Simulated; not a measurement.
# CrIn2: the cost of one run

Program: an electronic-structure code. Level of theory: DFT PBE, scalar-relativistic, plane waves, PAW. These are calculated values, not measurements.

1 further run of the same task is left out (set aside as unsound or not needed).

## 1. The starting structure

The structure is hexagonal, space group P6/mmm (No. 191). Conventional cell: a = 2.959 Å, b = 2.959 Å, c = 3.030 Å, α = 90.00°, β = 90.00°, γ = 120.00°. Around Cr (site symmetry 6/mmm) lie 12 B at 2.28 Å. B (site symmetry -6m2) has 3 B at 1.71 Å and 6 Cr at 2.28 Å as nearest neighbours.

Coordinates:

```xyz
3
Lattice="2.9585 0.0000 0.0000 -1.4793 2.5621 0.0000 0.0000 0.0000 3.0296" Properties=species:S:1:pos:R:3 pbc="T T T"
Cr    0.0000    0.0000    0.0000
B     0.0000    1.7081    1.5148
B     1.4793    0.8540    1.5148
```

This cell was relaxed beforehand with the same method: volume 7.65 Å³/atom, gap on the mesh none (metal), site moments up to 1.0 μB.

## 2. Swap B → In

The start of CrIn2: fractional positions of relaxed CrB2, cell scaled by 1.236, a guess from tabulated radii. Atoms that may carry a moment start with parallel spins.

## 3. Quick check of gap, pressure and forces (CrIn2)

File input.yaml:

```yaml
crystal:
  lattice:
    - [3.657687197, 0.0, 0.0]
    - [-1.8288435985, 3.1676500316, 0.0]
    - [0.0, 0.0, 3.745572866]
  atoms:
    - { symbol: Cr, position: [0.0, 0.0, 0.0], spin: 3.0 }
    - { symbol: In, position: [0.3333333333, 0.6666666667, 0.5] }
    - { symbol: In, position: [0.6666666667, 0.3333333333, 0.5] }
basis:
  ecutwfc: 420
kpoints:
  mp_grid: { grid: [6, 6, 6] }
hamiltonian:
  xc: pbe
scf:
  occupations: { method: gaussian, width: 0.1 }
  lower_state_search: "off"
output:
  forces: true
  stress: true
  eigenvalues: true
  populations: true
magnetization:
  spin_polarized: true
```

What time and memory should one allow on 1 thread of an Arm CPU, shared host?

About 5.7 s, with a peak of 0.33 GiB.
